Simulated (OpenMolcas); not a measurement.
# A workflow on C8H16 (1-octene)

We compute a single-point energy (HF/ANO-S-MB), then the energy (CASSCF(8,8)/ANO-S-VDZ), then a single-point energy (CASPT2(8,8)/ANO-S-VDZ) of C8H16 (1-octene). 

Program for the calculation: OpenMolcas 26.06.

**1. Starting point**

The species is C8H16 (24 atoms), meant as a singlet with charge 0. SMILES: `C=CCCCCCC`. The coordinates come from a GFN2-xTB relaxation. This is one conformer, not always the lowest.

Some bond lengths: C1–C2 1.320 Å, C2–C3 1.496 Å, C3–C4 1.536 Å, C4–C5 1.529 Å, C5–C6 1.527 Å, C6–C7 1.527 Å, C7–C8 1.524 Å, C1–H9 1.077 Å, C1–H10 1.078 Å, C2–H11 1.082 Å, C3–H12 1.092 Å, C3–H13 1.092 Å, C4–H14 1.093 Å, C4–H15 1.093 Å, C5–H16 1.094 Å, C5–H17 1.092 Å. Some angles: C1–C2–C3 124.2°, C2–C3–C4 112.2°, C3–C4–C5 114.7°, C4–C5–C6 113.7°, C5–C6–C7 111.7°, C6–C7–C8 112.0°, C1–C2–H11 119.9°, C3–C2–H11 115.9°, C2–C1–H9 122.3°, C2–C1–H10 121.6°.

**2. A single-point energy at HF/ANO-S-MB (run 1)**

input.xyz

```xyz
24

C     -0.034160    -2.941150     2.403050
C     -0.353550    -2.018160     1.515800
C     -0.791220    -0.631160     1.866560
C      0.333390     0.398300     1.679570
C      0.905510     0.468070     0.263430
C     -0.108940     0.913880    -0.787290
C      0.535260     1.071910    -2.162820
C     -0.470340     1.524010    -3.214650
H      0.288770    -3.927520     2.115450
H     -0.088930    -2.749270     3.462480
H     -0.293720    -2.241910     0.459030
H     -1.646190    -0.350060     1.248490
H     -1.106310    -0.603680     2.912100
H      1.144400     0.148540     2.367980
H     -0.049240     1.383310     1.958940
H      1.737100     1.178180     0.268180
H      1.313150    -0.506030    -0.013410
H     -0.548420     1.867380    -0.483280
H     -0.916420     0.183070    -0.859370
H      1.346310     1.801270    -2.100150
H      0.973180     0.118000    -2.466230
H      0.010450     1.629140    -4.184590
H     -1.276900     0.800070    -3.308540
H     -0.903170     2.483780    -2.940730
```

step1.inp

```
&GATEWAY
  Coord=input.xyz
  Basis=ANO-S-MB
  Group=NoSym

&SEWARD

&SCF
  PrOrbitals=1 1
```

On the command line:

```console
$ export MOLCAS_MEM=1860
$ pymolcas step1.inp > step1.log
```

The log of the run:

```text
--- Start Module: gateway ---
[...]
--- Stop Module: gateway /rc=_RC_ALL_IS_WELL_ ---
--- Start Module: seward ---
[...]
      Basis functions           56
--- Stop Module: seward /rc=_RC_ALL_IS_WELL_ ---
[...]
--- Start Module: scf ---
[...]
       Convergence after   9 Iterations
[...]
::    Total SCF energy                               -311.5545890204
[...]
      Total spin, S                                     0.0000000000
[...]
      Total electronic charge=   64.000000
      Total            charge=   -0.000000
[...]
      Dipole Moment (debye):
      Origin of the operator (angstrom)=    0.0016   -0.1190    0.1533
                   X=  9.4023E-02               Y=  4.9261E-01               Z= -8.9473E-02           Total=  5.0943E-01
      Quadrupole Moment (debye*angstrom):
[...]
--- Stop Module: scf /rc=_RC_ALL_IS_WELL_ ---
[...]
```

It took 6 s on 1 thread of Arm Neoverse V2, shared host; peak memory 0.39 GiB.

**3. A single-point energy at CASSCF(8,8)/ANO-S-VDZ (RICD fitting) (run 2)**

input.xyz is that of step 2.

step2.input

```
&GATEWAY
Coord
input.xyz
Basis
ANO-S-MB
Group
NoSym
&SEWARD
&RASSCF
FileOrb
$CurrDir/step1.ScfOrb
Spin
1
Nactel
8 0 0
Inactive
28
Ras2
8
OrbListing
Nothing
>>> COPY $Project.RunFile RUNFIL1
>>> COPY $Project.RasOrb INPORB
&GATEWAY
Coord
input.xyz
Basis
ANO-S-VDZ
Group
NoSym
RICD
&SEWARD
>>> COPY $Project.RunFile RUNFIL2
&EXPBAS
&RASSCF
FileOrb
$Project.ExpOrb
Spin
1
Nactel
8 0 0
Inactive
28
Ras2
8
OrbListing
Nothing
OrbAppear
Compact
```

On the command line:

```console
$ export MOLCAS_MEM=1860
$ pymolcas step2.input > step2.log
```

The log of the run:

```text
--- Start Module: gateway ---
[...]
--- Stop Module: gateway /rc=_RC_ALL_IS_WELL_ ---
[...]
      Basis functions           56
[...]
      Number of active orbitals                  8
[...]
      Spin quantum number                      0.0
[...]
      Active orbitals                            8
[...]
      Number of CSFs                          1764
[...]
      Number of root(s) required                 1
[...]
 ###    WARNING: Large orbital rotation.                                     ###
 ###############################################################################
      Molecular orbital  31 of symmetry 1 MO space 2  weight is    0.472331
[...]
      Convergence after 15 iterations
[...]
      printout of CI-coefficients larger than  0.05 for root  1
      energy=    -311.627696
      conf/sym  11111111     Coeff  Weight
             1  22220000   0.96378 0.92887
            18  22202000  -0.20991 0.04406
            76  2ud200ud   0.06328 0.00400
            82  u2d20ud0  -0.05405 0.00292
            97  20220002  -0.05560 0.00309
           105  ud220u0d   0.05572 0.00311
      Natural orbitals and occupation numbers for root  1
      sym 1:   1.984058   1.978168   1.983169   1.909389   0.090613   0.018977   0.017203   0.018422
      ************************************************************************************************************************
      *                                                    Final results                                                     *
[...]
::    RASSCF root number  1 Total energy:   -311.62769637
[...]
      Basis functions          104
[...]
--- Start Module: expbas ---
[...]
--- Stop Module: expbas /rc=_RC_ALL_IS_WELL_ ---
--- Start Module: rasscf ---
[...]
      Convergence after 11 iterations
[...]
      Natural orbitals and occupation numbers for root  1
      sym 1:   1.982519   1.977529   1.981590   1.913371   0.086631   0.020519   0.018463   0.019377
      ************************************************************************************************************************
      *                                                    Final results                                                     *
[...]
::    RASSCF root number  1 Total energy:   -312.21685018
[...]
      Total electronic charge=   64.000000
      Total            charge=   -0.000000
[...]
      Dipole Moment (debye):
      Origin of the operator (angstrom)=    0.0016   -0.1190    0.1533
                   X=  8.6653E-02               Y=  3.1616E-01               Z= -4.7084E-02           Total=  3.3119E-01
      Quadrupole Moment (debye*angstrom):
[...]
--- Stop Module: rasscf /rc=_RC_ALL_IS_WELL_ ---
[...]
```

Wall time 12 s (1 thread of Arm Neoverse V2, shared host); peak memory 0.39 GiB.

**4. A single-point energy at CASPT2(8,8)/ANO-S-VDZ (RICD fitting, ipea shift 0.25 Eh, pt2 variant SS) (run 3)**

input.xyz is that of step 3.

step3.inp

```
&gateway
 coord=input.xyz
 basis=ANO-S-VDZ
 group=NoSym
 ricd

&seward

&rasscf
 fileorb=$CurrDir/step2.RasOrb
 spin=1
 nactel=8 0 0
 inactive=28
 ras2=8
 orblisting=Nothing
 orbappear=Compact

&caspt2
 imaginary=0.2
```

On the command line:

```console
$ export MOLCAS_MEM=1860
$ pymolcas step3.inp > step3.log
```

The log of the run:

```text
--- Start Module: gateway ---
[...]
--- Stop Module: gateway /rc=_RC_ALL_IS_WELL_ ---
[...]
      Basis functions          104
[...]
--- Start Module: rasscf ---
[...]
      Number of active orbitals                  8
[...]
      Spin quantum number                      0.0
[...]
      Active orbitals                            8
[...]
      Number of CSFs                          1764
[...]
      Number of root(s) required                 1
[...]
      Convergence after  5 iterations
[...]
      printout of CI-coefficients larger than  0.05 for root  1
      energy=    -312.216850
      conf/sym  11111111     Coeff  Weight
             1  22220000   0.96387 0.92905
            18  22202000  -0.20505 0.04205
            76  2ud200ud   0.06573 0.00432
            82  u2d20ud0  -0.05560 0.00309
            97  20220002  -0.05359 0.00287
           105  ud220u0d   0.05511 0.00304
      Natural orbitals and occupation numbers for root  1
      sym 1:   1.982518   1.977530   1.981589   1.913382   0.086620   0.020520   0.018463   0.019377
      ************************************************************************************************************************
      *                                                    Final results                                                     *
[...]
::    RASSCF root number  1 Total energy:   -312.21685018
[...]
      Total electronic charge=   64.000000
      Total            charge=   -0.000000
[...]
      Dipole Moment (debye):
      Origin of the operator (angstrom)=    0.0016   -0.1190    0.1533
                   X=  8.6646E-02               Y=  3.1610E-01               Z= -4.7062E-02           Total=  3.3112E-01
      Quadrupole Moment (debye*angstrom):
[...]
--- Stop Module: rasscf /rc=_RC_ALL_IS_WELL_ ---
[...]
--- Start Module: caspt2 ---
[...]
      E2 (Variational):          -0.5895587564
      Total energy:            -312.8064089339
[...]
      Reference weight:           0.81090
[...]
::    CASPT2 Root  1     Total energy:   -312.80640893
[...]
--- Stop Module: caspt2 /rc=_RC_ALL_IS_WELL_ ---
[...]
```

Run time: 9.3 s. Hardware: 1 thread of Arm Neoverse V2, shared host; peak memory 0.084 GiB.

**5. What came out**

| quantity | value |
| --- | --- |
| run 1, HF/ANO-S-MB: total energy | -311.55459 Eh |
| run 1, HF/ANO-S-MB: dipole moment | 0.51 D |
| run 1, HF/ANO-S-MB: HOMO energy | -12.59 eV |
| run 1, HF/ANO-S-MB: LUMO energy | 3.21 eV |
| run 1, HF/ANO-S-MB: HOMO–LUMO gap | 15.81 eV |
| run 2, CASSCF(8,8)/ANO-S-VDZ: total energy | -312.21685 Eh |
| run 2, CASSCF(8,8)/ANO-S-VDZ: dipole moment (CASSCF density) | 0.33 D |
| run 3, CASPT2(8,8)/ANO-S-VDZ: total energy | -312.80641 Eh |
| run 3, CASPT2(8,8)/ANO-S-VDZ: dipole moment (CASSCF density) | 0.33 D |
